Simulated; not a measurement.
# H₄N₂Sn, SMILES [NH2][Sn][NH2]: a rigid scan of one bond length

With the program's Python interface.

Interactive session:
```pycon
>>> import warnings
>>> import dft as az
>>> import numpy as np
>>> BASIS = 'def2-SVP'
>>> METHOD = 'mp2'
>>> GEOMETRY = '''
... N    -1.29890   -0.28180   -0.99620
... Sn    0.37170    0.88960   -0.97290
... N     1.40160    0.46590    0.72870
... H    -0.97740   -1.22540   -0.94210
... H    -1.86590   -0.02370   -0.14740
... H     1.60980   -0.54930    0.73510
... H     0.82030    0.65670    1.54910
... '''
>>> warnings.simplefilter('ignore', az.DeckWarning)
>>> h4n2sn = az.Crystal.molecule()
>>> for line in GEOMETRY.strip().splitlines():
...     symbol, *xyz = line.split()
...     h4n2sn = h4n2sn.atom(symbol, [float(v) for v in xyz])
...
>>> symbols = [site.symbol for site in h4n2sn.cartesian_sites]
>>> start = np.array([site.position_ang for site in h4n2sn.cartesian_sites])
>>> axis = (start[0] - start[1]) / np.linalg.norm(start[0] - start[1])
>>> moving = [0, 3, 4]
>>> lengths, energies = [1.73, 1.88, 2.04, 2.24, 2.55, 3.06, 3.67, 4.49], []
>>> for length in lengths:
...     xyz = start.copy()
...     xyz[moving] += (length - np.linalg.norm(start[0] - start[1])) * axis
...     point = az.Crystal.molecule()
...     for symbol, xyz in zip(symbols, xyz):
...         point = point.atom(symbol, xyz.tolist())
...     base = (
...         point.calculation()
...         .basis(gaussian=BASIS)
...         .correlation(METHOD)
...     )
...     summary = base.run().report
...     energies.append(summary['free_energy_ev'])
...     print(f'r = {length:6.3f} A  E = {energies[-1]:.5f} eV  <S^2> = {abs(summary["mean_field"]["state"]["spin_squared"]):.3f}')
...
r =  1.730 A  E = -8839.01425 eV  <S^2> = 0.000
r =  1.880 A  E = -8840.47358 eV  <S^2> = 0.000
r =  2.040 A  E = -8841.03378 eV  <S^2> = 0.000
r =  2.240 A  E = -8841.01407 eV  <S^2> = 0.000
r =  2.550 A  E = -8840.37908 eV  <S^2> = 0.000
r =  3.060 A  E = -8839.14116 eV  <S^2> = 0.000
r =  3.670 A  E = -8838.08875 eV  <S^2> = 0.000
r =  4.490 A  E = -8837.53045 eV  <S^2> = 0.000
>>> print('energy above the lowest point (eV):', [round(e - min(energies), 3) for e in energies])
energy above the lowest point (eV): [2.02, 0.56, 0.0, 0.02, 0.655, 1.893, 2.945, 3.503]
```

Notes:
- Total energies depend on the basis set; only differences at equal settings carry meaning.
- The rest of the molecule is held rigid at a force-field or estimated start geometry, and the basis set is modest; single-reference methods fail as a bond breaks.
- def2 sets replace the cores of elements past krypton by effective core potentials.
- The orbitals are restricted, so S² is zero by construction.
- Toward dissociation an unrestricted state can lie under the restricted one, by tenths of an eV for polar bonds under a functional and by 1 to 2 eV or more for others.
- S² is that of the Hartree-Fock reference.
- Hardware and time: 13 s on 1 thread of Arm Neoverse V1, on a shared host, peak memory 0.22 GiB.

(Lines on the test bed's own set-up are left out of the output.)
